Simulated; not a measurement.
**P3Pb: one candidate structure**

Where does P3Pb go from the start given, Ni3Sn (D0_19) type (P6_3/mmc, No. 194)?

Program: an electronic-structure code. Level of theory: DFT r2SCAN, scalar-relativistic, plane waves, PAW. These are calculated values, not measurements.

**1. The system as given**

It takes space group P6_3/mmc (No. 194, hexagonal). Conventional cell: a = 6.222 Å, b = 6.222 Å, c = 4.994 Å, α = 90.00°, β = 90.00°, γ = 120.00°. P (site symmetry mm2) is surrounded by 4 Pb at 3.07 to 3.11 Å and 8 P at 3.08 to 3.12 Å. Pb (site symmetry -6m2) is surrounded by 12 P at 3.07 to 3.11 Å.

As a file:

```
CELL_PARAMETERS angstrom
6.22223 0.00000 0.00000
-3.11112 5.38861 0.00000
0.00000 0.00000 4.99430
ATOMIC_POSITIONS crystal
P 0.83300 0.66600 0.25000
P 0.16700 0.83300 0.75000
P 0.33400 0.16700 0.25000
P 0.16700 0.33400 0.75000
P 0.83300 0.16700 0.25000
P 0.66600 0.83300 0.75000
Pb 0.33333 0.66667 0.25000
Pb 0.66667 0.33333 0.75000
```

**2. A first look at the start**

Contents of input.yaml:

```yaml
crystal:
  lattice:
    - [6.2222346047, 0.0, 0.0]
    - [-3.1111173023, 5.3886132359, 0.0]
    - [0.0, 0.0, 4.9943033132]
  atoms:
    - { symbol: P, position: [0.833, 0.666, 0.25] }
    - { symbol: P, position: [0.167, 0.833, 0.75] }
    - { symbol: P, position: [0.334, 0.167, 0.25] }
    - { symbol: P, position: [0.167, 0.334, 0.75] }
    - { symbol: P, position: [0.833, 0.167, 0.25] }
    - { symbol: P, position: [0.666, 0.833, 0.75] }
    - { symbol: Pb, position: [0.3333333333, 0.6666666667, 0.25] }
    - { symbol: Pb, position: [0.6666666667, 0.3333333333, 0.75] }
basis:
  ecutwfc: 500
kpoints:
  mp_grid: { grid: [3, 3, 4] }
hamiltonian:
  xc: r2scan
scf:
  occupations: { method: gaussian, width: 0.1 }
  lower_state_search: "off"
output:
  forces: true
  stress: true
  eigenvalues: true
```

Run with:

```
$ dft run input.yaml --threads 1 --pin off --max-ram 2560MiB --backend cpu --events-out ev --progress --plain --runs-dir out
```

The log of the run, cut to the lines that bear on the results:

```text
[...]
SCF converged after 7 iterations
Free energy (F): -28389.020618 eV
[...]
E sigma→0 (E₀):  -28389.005963 eV
Entropy (-TS):   -0.029310 eV (-3.664 meV/atom)
Fermi energy:    8.791541 eV
[...]
--- Forces (eV/Å), atoms counted from 1 ---
  atom   1  P      0.00000000     0.67639354    -0.00000000
  atom   2  P     -0.58577398     0.33819677    -0.00000000
  atom   3  P     -0.58577398    -0.33819677     0.00000000
  atom   4  P     -0.00000000    -0.67639354     0.00000000
  atom   5  P      0.58577398    -0.33819677     0.00000000
  atom   6  P      0.58577398     0.33819677    -0.00000000
  atom   7  Pb    -0.00000000    -0.00000000    -0.00000000
  atom   8  Pb     0.00000000     0.00000000     0.00000000
[...]
--- Stress (GPa, compression-positive) ---
       -3.844808       0.000000       0.000000
       -0.000000      -3.844808       0.000000
        0.000000       0.000000      -7.266517
  P = ⅓ Tr σ = -4.9854 GPa (-49.854 kbar)
--- Band table (eV; the first three rows and the last of 9) ---
[...]
```

Run time: 8.7 s. Hardware: 1 thread of Intel Xeon Platinum 8488C (Sapphire Rapids), shared host; peak memory 0.86 GiB.

The probe gives pressure -5.0 GPa, largest force 0.68 eV/Å, gap on this mesh none (metal). With stress or forces this large, a rough relaxation on a coarse mesh goes ahead of the careful one.

**3. Rough relaxation on the coarse mesh**

input.yaml: that of step 2 with these lines changed.

```diff
@@ -27 +27,6 @@
   eigenvalues: true
+relax:
+  adjacent_minimum: "off"
+  f_tol: 0.04
+  max_steps: 70
+  cell: { stress_tol: 0.4 }
```

Run with:

```
$ dft run input.yaml --threads 1 --pin off --max-ram 2560MiB --backend cpu --events-out ev --progress --plain --runs-dir out
```

The log of the run:

```text
Warning: RAYON_NUM_THREADS=1 ignored (pool sized by the plan → 1); use --threads N
Engine: dft, x86_64-unknown-linux-gnu
Pseudopotentials: kind: paw
Pseudopotential: P, paw, valence charge 5, recommended cutoff 500 eV (meta_gga), P.paw
Pseudopotential: Pb, paw, valence charge 14, recommended cutoff 500 eV (meta_gga), Pb.paw
Functional definition: r2SCAN
  parameter k0 = 0.174
  parameter k1 = 0.065
  parameter a1 = 4.9479
  exchange = r2scan_x(k0 = k0, k1 = k1, a1 = a1)
  correlation = r2scan_c
Crystal: 8 atoms, lattice volume = 167.455 Å³
Basis set: ecut = 500 eV, 4303 PW (Γ), exchange–correlation on 192×192×160 points (64 copies of the dense FFT grid, shifted against one another)
Bands: 37, of which v1, the nominal top of the filled ones, is band 29 counted from 1 (28 counted from 0)
Symmetry: 24 space group operations
Space group: P63/mmc (ITA 194), of the structure as read, at distance tolerance 5.5e-5 Å
k-points: 9 of 36
Non-local potential: P, projectors of the file, l = 0: 2, l = 1: 2, l = 2: 2
Non-local potential: Pb, projectors of the file, l = 0: 2, l = 1: 2, l = 2: 2, l = 3: 2
PAW form: soft (Blöchl's): semilocal exchange-correlation on the pseudo side does not see the compensation charge
PAW frozen core: P, regenerated for the run's functional (the file was generated under x = pbe(κ = 0.804, μ = 0.2195149727645171), c = pbe(β = 0.06672455060314922))
PAW frozen core: Pb, regenerated for the run's functional (the file was generated under x = pbe(κ = 0.804, μ = 0.2195149727645171), c = pbe(β = 0.06672455060314922))
PAW one-centre angular grid: P, 302 points (default); XC on 160 Gauss nodes
PAW one-centre angular grid: Pb, 590 points (default); XC on 160 Gauss nodes
Initial density: superposition of atomic densities (neutral atoms: chi_scale 0, normalization atom), corrected by the library's trained network
Initial wavefunctions: pseudopotential atomic-orbital guess
Functional: x = r2scan, c = r2scan; τ floored in thin density (d = 2e-4 eV/Å³)
SCF iter   1: F=-28388.987471 eV  HF=-28388.984554 eV  |F-HF|=2.92e-3  |Δ(HF+E_count)|=         —  Δρ=6.02e-3  dr2=6.37e-2  dr2_τ=5.63e-3  ethr=1.77e-3  ⟨swp⟩=9.0  Hψ=1799  notcnv=0
preconditioner: auto → Kerker (q_TF=auto, 2.286 Å⁻¹)  [metal: Δε(μ)=0.048 eV  Ē_g=11.349 eV  σ=0.100 eV  W_gap=0.26  n_scr=26 (ndim 8)  ℏωp=21.9 eV  f_vac=0.000  D(μ)=5.52/eV (n_scr^D=44)]
SCF iter   2: F=-28389.015903 eV  HF=-28389.020583 eV  |F-HF|=4.68e-3  |Δ(HF+E_count)|=   3.60e-2  Δρ=2.72e-3  dr2=1.33e-2  dr2_τ=3.96e-4  ethr=1.10e-4  ⟨swp⟩=2.1  Hψ=752  notcnv=0  defer=9
SCF iter   3: F=-28389.020175 eV  HF=-28389.020118 eV  |F-HF|=5.68e-5  |Δ(HF+E_count)|=   4.65e-4  Δρ=8.24e-4  dr2=1.59e-3  dr2_τ=3.65e-5  ethr=2.29e-5  ⟨swp⟩=2.0  Hψ=609  notcnv=0  defer=9
SCF iter   4: F=-28389.020612 eV  HF=-28389.020644 eV  |F-HF|=3.18e-5  |Δ(HF+E_count)|=   5.25e-4  Δρ=2.39e-4  dr2=1.54e-4  dr2_τ=7.48e-6  ethr=2.75e-6  ⟨swp⟩=2.4  Hψ=629  notcnv=0  defer=9
SCF iter   5: F=-28389.020660 eV  HF=-28389.020669 eV  |F-HF|=9.27e-6  |Δ(HF+E_count)|=   2.54e-5  Δρ=7.97e-5  dr2=2.64e-5  dr2_τ=1.31e-7  ethr=2.66e-7  ⟨swp⟩=2.8  Hψ=542  notcnv=0  defer=9
SCF iter   6: F=-28389.020617 eV  HF=-28389.020618 eV  |F-HF|=5.96e-7  |Δ(HF+E_count)|=   5.13e-5  Δρ=2.21e-5  dr2=1.30e-6  dr2_τ=2.16e-8  ethr=4.56e-8  ⟨swp⟩=3.0  Hψ=622  notcnv=0  defer=9
SCF iter   7: F=-28389.020618 eV  HF=-28389.020618 eV  |F-HF|=1.63e-8  |Δ(HF+E_count)|=   1.15e-7  Δρ=5.16e-6  dr2=5.98e-8  dr2_τ=1.88e-9  ethr=1.72e-10  ⟨swp⟩=9.3  Hψ=2061  notcnv=0
SCF 1 converged in 7 iterations: F = -28389.020618 eV  dr2 = 5.98e-8
relax step   1: F+E_penalty+E_count = -28389.02061772 eV  Δ(F+E_penalty+E_count) = +0.000e0 eV  max|allowed force component| = 6.764e-1 eV/Å  Δτ_max = 0.0000 Å  P = -4.985 GPa  Ω = 167.455 Å³  (7 SCF iters, dr2 threshold 1.00e-7 eV, accepted)
Crystal: 8 atoms, lattice volume = 152.445 Å³
Basis set: ecut = 500 eV, 3881 PW (Γ), exchange–correlation on 192×192×160 points (64 copies of the dense FFT grid, shifted against one another)
Initial density: handed on by an earlier stage of this run
Initial wavefunctions: those handed on with the density
iter 1 solved again at ethr=8.02e-5 eV; its pass at ethr=3.10e-3 eV (dr2=4.65e-2 eV) is discarded
SCF iter   1: F=-28390.091705 eV  HF=-28389.765442 eV  |F-HF|=3.26e-1  |Δ(HF+E_count)|=         —  Δρ=5.59e-3  dr2=4.60e-2  dr2_τ=1.80e-1  ethr=8.02e-5  ⟨swp⟩=2.0  Hψ=2352  notcnv=0
preconditioner: auto → Kerker (q_TF=auto, 2.322 Å⁻¹)  [metal: Δε(μ)=0.058 eV  Ē_g=11.731 eV  σ=0.100 eV  W_gap=0.32  n_scr=26 (ndim 8)  ℏωp=22.9 eV  f_vac=0.000  D(μ)=5.26/eV (n_scr^D=44)]
SCF iter   2: F=-28390.107310 eV  HF=-28390.117634 eV  |F-HF|=1.03e-2  |Δ(HF+E_count)|=   3.52e-1  Δρ=4.12e-3  dr2=3.86e-2  dr2_τ=4.11e-4  ethr=7.92e-5  ⟨swp⟩=2.2  Hψ=707  notcnv=0
SCF iter   3: F=-28390.116570 eV  HF=-28390.118071 eV  |F-HF|=1.50e-3  |Δ(HF+E_count)|=   4.37e-4  Δρ=2.09e-3  dr2=1.05e-2  dr2_τ=9.92e-5  ethr=6.66e-5  ⟨swp⟩=1.7  Hψ=390  notcnv=0
SCF iter   4: F=-28390.119972 eV  HF=-28390.119885 eV  |F-HF|=8.65e-5  |Δ(HF+E_count)|=   1.81e-3  Δρ=3.07e-4  dr2=1.83e-4  dr2_τ=3.04e-6  ethr=1.81e-5  ⟨swp⟩=2.2  Hψ=518  notcnv=0
SCF iter   5: F=-28390.119982 eV  HF=-28390.119973 eV  |F-HF|=9.02e-6  |Δ(HF+E_count)|=   8.74e-5  Δρ=1.10e-4  dr2=2.33e-5  dr2_τ=4.31e-7  ethr=3.15e-7  ⟨swp⟩=2.3  Hψ=610  notcnv=0
SCF iter   6: F=-28390.119987 eV  HF=-28390.119988 eV  |F-HF|=7.29e-7  |Δ(HF+E_count)|=   1.56e-5  Δρ=5.27e-5  dr2=7.56e-6  dr2_τ=1.01e-7  ethr=4.01e-8  ⟨swp⟩=2.0  Hψ=532  notcnv=0
SCF iter   7: F=-28390.119990 eV  HF=-28390.119990 eV  |F-HF|=6.11e-7  |Δ(HF+E_count)|=   2.00e-6  Δρ=2.54e-5  dr2=2.20e-6  dr2_τ=2.89e-8  ethr=1.30e-8  ⟨swp⟩=2.6  Hψ=497  notcnv=0
SCF iter   8: F=-28390.119990 eV  HF=-28390.119990 eV  |F-HF|=2.38e-7  |Δ(HF+E_count)|=   2.99e-7  Δρ=1.37e-5  dr2=6.81e-7  dr2_τ=8.70e-9  ethr=1.38e-9  ⟨swp⟩=7.4  Hψ=1449  notcnv=0
SCF 2 converged in 8 iterations: F = -28390.119990 eV  dr2 = 6.81e-7
relax step   2: F+E_penalty+E_count = -28390.11999024 eV  Δ(F+E_penalty+E_count) = -1.099e0 eV  max|allowed force component| = 1.471e0 eV/Å  Δτ_max = 0.1085 Å  P = -0.678 GPa  Ω = 152.445 Å³  energy of the carried Pulay correction = +1.217e-3 eV  (8 SCF iters, dr2 threshold 8.00e-7 eV, accepted)
Crystal: 8 atoms, lattice volume = 154.905 Å³
Basis set: ecut = 500 eV, 3905 PW (Γ), exchange–correlation on 192×192×160 points (64 copies of the dense FFT grid, shifted against one another)
iter 1 solved again at ethr=5.83e-4 eV; its pass at ethr=3.10e-3 eV (dr2=3.38e-1 eV) is discarded
SCF iter   1: F=-28391.556832 eV  HF=-28391.455404 eV  |F-HF|=1.01e-1  |Δ(HF+E_count)|=         —  Δρ=8.89e-3  dr2=3.48e-1  dr2_τ=2.66e-1  ethr=5.83e-4  ⟨swp⟩=1.1  Hψ=2256  notcnv=0
preconditioner: auto → Resta (q_TF=auto, 2.316 Å⁻¹)  ε∞=4.5  [insulator: Δε(μ)=0.281 eV  Ē_g=12.076 eV  σ=0.100 eV  W_gap=0.58  n_scr=26 (ndim 8)  ℏωp=22.7 eV  f_vac=0.000  D(μ)=4.84/eV (n_scr^D=32)  ε∞_Penn≈4.5]
SCF iter   2: F=-28391.780440 eV  HF=-28391.776574 eV  |F-HF|=3.87e-3  |Δ(HF+E_count)|=   3.21e-1  Δρ=4.69e-3  dr2=3.03e-2  dr2_τ=3.30e-3  ethr=5.83e-4  ⟨swp⟩=3.0  Hψ=652  notcnv=0
SCF iter   3: F=-28391.786561 eV  HF=-28391.785888 eV  |F-HF|=6.73e-4  |Δ(HF+E_count)|=   9.31e-3  Δρ=2.06e-3  dr2=5.54e-3  dr2_τ=1.92e-4  ethr=5.23e-5  ⟨swp⟩=2.3  Hψ=534  notcnv=0
SCF iter   4: F=-28391.787644 eV  HF=-28391.787627 eV  |F-HF|=1.67e-5  |Δ(HF+E_count)|=   1.74e-3  Δρ=1.75e-4  dr2=4.10e-5  dr2_τ=3.77e-6  ethr=9.55e-6  ⟨swp⟩=2.0  Hψ=522  notcnv=0
SCF iter   5: F=-28391.787592 eV  HF=-28391.787590 eV  |F-HF|=1.74e-6  |Δ(HF+E_count)|=   3.72e-5  Δρ=4.66e-5  dr2=3.33e-6  dr2_τ=2.78e-7  ethr=7.07e-8  ⟨swp⟩=2.9  Hψ=663  notcnv=0
SCF iter   6: F=-28391.787592 eV  HF=-28391.787592 eV  |F-HF|=4.28e-8  |Δ(HF+E_count)|=   2.32e-6  Δρ=1.03e-5  dr2=2.11e-7  dr2_τ=5.62e-9  ethr=1.38e-9  ⟨swp⟩=10.3  Hψ=1848  notcnv=0
the search or the solves at the SCF's close seem to have found levels that the self-consistency loop had missed (the run counts 1). By its estimate they hold under 1e-12 electrons; where the run keeps them, the occupations were computed again with them
SCF 3 converged in 6 iterations: F = -28391.787592 eV  dr2 = 2.11e-7
relax step   3: F+E_penalty+E_count = -28391.78759229 eV  Δ(F+E_penalty+E_count) = -1.668e0 eV  max|allowed force component| = 1.282e0 eV/Å  Δτ_max = 0.1986 Å  P = -0.575 GPa  Ω = 154.905 Å³  energy of the carried Pulay correction = +1.010e-3 eV  (6 SCF iters, dr2 threshold 8.00e-7 eV, accepted)
[... 11 lines left out ...]
relax step   4: F+E_penalty+E_count = -28392.13542882 eV  Δ(F+E_penalty+E_count) = -3.478e-1 eV  max|allowed force component| = 1.636e0 eV/Å  Δτ_max = 0.1950 Å  P = +5.022 GPa  Ω = 157.098 Å³  energy of the carried Pulay correction = +8.280e-4 eV  (6 SCF iters, dr2 threshold 8.00e-7 eV, accepted)
[... 11 lines left out ...]
relax step   5: F+E_penalty+E_count = -28392.38722271 eV  Δ(F+E_penalty+E_count) = -2.518e-1 eV  max|allowed force component| = 5.857e-1 eV/Å  Δτ_max = 0.1043 Å  P = -0.926 GPa  Ω = 159.239 Å³  energy of the carried Pulay correction = +6.525e-4 eV  (6 SCF iters, dr2 threshold 8.00e-7 eV, accepted)
[... 10 lines left out ...]
relax step   6: F+E_penalty+E_count = -28392.46367498 eV  Δ(F+E_penalty+E_count) = -7.645e-2 eV  max|allowed force component| = 2.892e-2 eV/Å  Δτ_max = 0.0371 Å  P = +0.099 GPa  Ω = 159.875 Å³  energy of the carried Pulay correction = +6.008e-4 eV  (5 SCF iters, dr2 threshold 8.00e-7 eV, accepted)
Basis set: ecut = 500 eV, 4049 PW (Γ), exchange–correlation on 192×192×144 points (64 copies of the dense FFT grid, shifted against one another)
Initial wavefunctions: pseudopotential atomic-orbital guess (no wavefunctions were taken with the density)
iter 1 solved again at ethr=3.78e-7 eV; its pass at ethr=3.10e-3 eV (dr2=2.19e-4 eV) is discarded
SCF iter   1: F=-28392.463218 eV  HF=-28392.463216 eV  |F-HF|=1.81e-6  |Δ(HF+E_count)|=         —  Δρ=2.88e-5  dr2=7.26e-7  dr2_τ=4.36e-7  ethr=3.78e-7  ⟨swp⟩=4.0  Hψ=2790  notcnv=0
preconditioner: auto → Kerker (q_TF=auto, 2.304 Å⁻¹)  [metal: Δε(μ)=0.098 eV  Ē_g=12.344 eV  σ=0.100 eV  W_gap=0.50  n_scr=26 (ndim 8)  ℏωp=22.4 eV  f_vac=0.000  D(μ)=3.68/eV (n_scr^D=26)]
SCF iter   2: F=-28392.463193 eV  HF=-28392.463192 eV  |F-HF|=5.29e-7  |Δ(HF+E_count)|=   2.35e-5  Δρ=1.77e-5  dr2=3.80e-7  dr2_τ=4.43e-8  ethr=1.25e-9  ⟨swp⟩=3.0  Hψ=614  notcnv=0
SCF iter   3: F=-28392.463193 eV  HF=-28392.463193 eV  |F-HF|=2.44e-8  |Δ(HF+E_count)|=   6.12e-7  Δρ=3.38e-6  dr2=1.20e-8  dr2_τ=3.17e-9  ethr=6.56e-10  ⟨swp⟩=2.0  Hψ=504  notcnv=0
SCF iter   4: F=-28392.463193 eV  HF=-28392.463193 eV  |F-HF|=1.43e-9  |Δ(HF+E_count)|=   2.63e-8  Δρ=9.10e-7  dr2=1.18e-9  dr2_τ=1.40e-10  ethr=8.83e-12  ⟨swp⟩=8.8  Hψ=1564  notcnv=0
SCF 7 converged in 4 iterations: F = -28392.463193 eV  dr2 = 1.18e-9
relax step   7: F+E_penalty+E_count = -28392.46319287 eV  Δ(F+E_penalty+E_count) = +4.821e-4 eV  max|allowed force component| = 2.904e-2 eV/Å  Δτ_max = 0.0000 Å  P = +0.097 GPa  Ω = 159.875 Å³  stress off target by 1.64e-1 GPa  SCF on the basis re-selected at this cell (its energy is not comparable with the rows above)  (4 SCF iters)
basis re-selected at this cell: Δ(F+E_penalty+E_count) = +4.821e-4 eV, ΔP = -0.002 GPa vs the last step (what re-selecting the basis moved, of the pressure what is left beyond the Pulay correction that the steps carried, after the strain that the cell walked since its last selection, with what the two solves' SCF thresholds leave and, on support functions, any second-order correction that the steps lacked; it is no measure of the basis error at this ecutwfc). The dense FFT grid was sized anew with the basis: this SCF ran on 48×48×36 points, the steps before it on 48×48×40, so part of this shift can come from that change (see relax.cell in the input reference). This SCF's stress stands 1.64e-1 GPa from its target on what of the cell is left free (relax.cell.stress_tol is 4.00e-1 GPa) and its largest allowed force component is 2.90e-2 eV/Å (relax.f_tol is 4.00e-2 eV/Å): within both
SCF converged after 4 iterations
Free energy (F): -28392.463193 eV
Harris-Foulkes:  -28392.463193 eV  (|F-HF|=1.43e-9)
Internal energy: -28392.444779 eV  (E = F + TS)
E sigma→0 (E₀):  -28392.453986 eV
Entropy (-TS):   -0.018414 eV (-2.302 meV/atom)
Fermi energy:    10.128562 eV
--- Per-component energies (eV) ---
  E_band       = -29.091677
  E_kinetic    = 991.190779
  E_local      = -2488.826180  (includes V_loc(G=0)·N_el)
  E_nonlocal   = 900.388515
  E_hartree    = 969.133735
  E_xc         = -763.718285
  E_vxc        = -678.352866  (∫ρ·V_xc dr)
  E_paw        = -24320.423777  (= ΣΔE_a)
  E_vpaw       = -731.472304  (= ΣTr[D̂ρ^β])
  E_aug_tail   = 0.000042  (compensation charges beyond the density's cutoff)
  E_vtau       = 39.712887  (kinetic-family band-sum trace: ∫τ·v_τ [+ j·A + Jᵃ·Aᵃ] dr)
  E_ewald      = -3681.575560
  E_core_change = 1.385952  (= ΣΔE_core)
  E_smearing   = -0.018414  (= −TS)
  E_closure    = -0.000000  (closes the sum)
  Σ components = -28392.463193   (vs F -28392.463193, Δ=0.00e0)
--- Forces (eV/Å), atoms counted from 1 ---
  atom   1  P      0.00000000     0.02904198    -0.00000000
  atom   2  P     -0.02515109     0.01452099    -0.00000000
  atom   3  P     -0.02515109    -0.01452099     0.00000000
  atom   4  P     -0.00000000    -0.02904198     0.00000000
  atom   5  P      0.02515109    -0.01452099     0.00000000
  atom   6  P      0.02515109     0.01452099    -0.00000000
  atom   7  Pb    -0.00000000    -0.00000000     0.00000000
  atom   8  Pb     0.00000000     0.00000000    -0.00000000
  max |Σ_I F_I| component: 2.09e-17 eV/Å
--- Stress (GPa, compression-positive) ---
        0.063345      -0.000000      -0.000000
       -0.000000       0.063345      -0.000000
       -0.000000      -0.000000       0.164464
  P = ⅓ Tr σ = 0.0971 GPa (0.971 kbar)
--- Band table (eV; the first three rows and the last of 9) ---
  k-point 0: bands = ["-7.9329", "-7.9329", "-7.9209", "-7.9099", "-7.9099", "-7.8991", "-7.8980", "-7.8980", "-7.8686", "-7.8686", "-6.6965", "-2.0266", "-1.6866", "-1.6866", "0.0694", "1.6513", "1.8605", "1.8605", "1.8806", "4.1869", "4.1869", "5.8958", "6.0901", "6.0901", "6.8772", "7.4430", "7.4430", "9.8588", "10.1597", "10.8808", "10.8808", "10.9746", "10.9746", "11.0735", "13.0934", "13.0934", "13.7860"]
  k-point 1: bands = ["-7.9403", "-7.9403", "-7.9210", "-7.9210", "-7.9105", "-7.8947", "-7.8862", "-7.8862", "-7.8685", "-7.8685", "-6.3098", "-3.4085", "-1.3142", "-1.3142", "0.4014", "1.2572", "1.2572", "1.6922", "3.5361", "3.5361", "3.9048", "4.9574", "5.9083", "6.1383", "6.1383", "8.3699", "8.3699", "10.5003", "10.9591", "10.9591", "11.0228", "11.5742", "12.6098", "12.6098", "12.8396", "12.8396", "12.8898"]
  k-point 2: bands = ["-7.9382", "-7.9382", "-7.9382", "-7.9382", "-7.8953", "-7.8953", "-7.8731", "-7.8731", "-7.8731", "-7.8731", "-5.1705", "-5.1705", "-0.2370", "-0.2370", "-0.2370", "-0.2370", "1.2256", "1.2256", "4.4194", "4.4194", "4.4194", "4.4194", "4.6135", "4.6135", "7.8407", "7.8407", "11.4817", "11.4817", "11.7002", "11.7002", "11.7002", "11.7002", "11.8573", "11.8573", "11.8573", "11.8573", "12.6936"]
  k-point 8: bands = ["-7.9248", "-7.9248", "-7.9114", "-7.9114", "-7.9019", "-7.9019", "-7.8983", "-7.8983", "-7.8756", "-7.8756", "-4.9436", "-4.9436", "-1.1472", "-1.1472", "-0.9249", "-0.9249", "1.9598", "1.9598", "4.9226", "4.9226", "5.2586", "5.2586", "6.7859", "6.7859", "7.9288", "7.9288", "9.3088", "9.3088", "9.3499", "9.3499", "11.5138", "11.5138", "11.6603", "11.6603", "12.2751", "12.2751", "12.2825"]
--- Relaxed structure (6 steps of the walk, 6 accepted, 1 SCFs on fresh bases) ---
  F+E_penalty+E_count = -28392.46319287 eV   max|allowed force component| = 2.904e-2 eV/Å   (the final SCF, on the basis selected at the relaxed cell)
  cell:  # Å, volume = 159.8751 Å³
    - [6.1971839397903405, -2.875156690762781e-11, -9.78362830163734e-34]
    - [-3.098591969870271, 5.366918723797744, 5.0487191628238365e-34]
    - [-4.944400417104317e-34, 1.454235416795388e-35, 4.806858203625005]
  atoms:
    - { symbol: P, position: [0.8733622072995734, 0.7467244145991474, 0.24999999999999997] }
    - { symbol: P, position: [0.1266377927004263, 0.8733622072995734, 0.7499999999999999] }
    - { symbol: P, position: [0.2532755854008526, 0.1266377927004263, 0.24999999999999997] }
    - { symbol: P, position: [0.1266377927004263, 0.25327558540085265, 0.7499999999999999] }
    - { symbol: P, position: [0.8733622072995738, 0.12663779270042635, 0.24999999999999997] }
    - { symbol: P, position: [0.7467244145991474, 0.8733622072995738, 0.7499999999999999] }
    - { symbol: Pb, position: [0.3333333333333332, 0.6666666666666666, 0.24999999999999997] }
    - { symbol: Pb, position: [0.6666666666666666, 0.33333333333333326, 0.7499999999999999] }
```

Wall time 68 s (1 thread of Intel Xeon Platinum 8488C (Sapphire Rapids), shared host); peak memory 0.88 GiB.

Relaxation path:

```csv
step,E - E(step 1) (eV/cell),largest force component (eV/Å),pressure (GPa),volume (Å³)
1,0.0000,0.6764,-4.99,167.46
2,-1.0994,1.4711,-0.68,152.45
3,-2.7670,1.2824,-0.57,154.90
4,-3.1148,1.6361,5.02,157.10
5,-3.3666,0.5857,-0.93,159.24
6,-3.4431,0.0289,0.10,159.88
7,-3.4426,0.0290,0.10,159.88
```

Step 1 is the start. Step 7 repeats the geometry before it on a plane-wave basis chosen anew for that cell, so its energy need not be comparable with the rows above.

|  | before | after | change |
| --- | --- | --- | --- |
| a (Å) | 6.222 | 6.197 | -0.4 % |
| b (Å) | 6.222 | 6.197 | -0.4 % |
| c (Å) | 4.994 | 4.807 | -3.8 % |
| volume (Å³/atom) | 20.93 | 19.98 | -4.5 % |
| shortest distance (Å) | 3.074 | 2.354 | -23.4 % |
| space group (0.01 Å) | P6_3/mmc | P6_3/mmc | same |

The run keeps the 24 symmetry operations of the start, so it could not have lowered the symmetry.

[end of part 1 of 3]
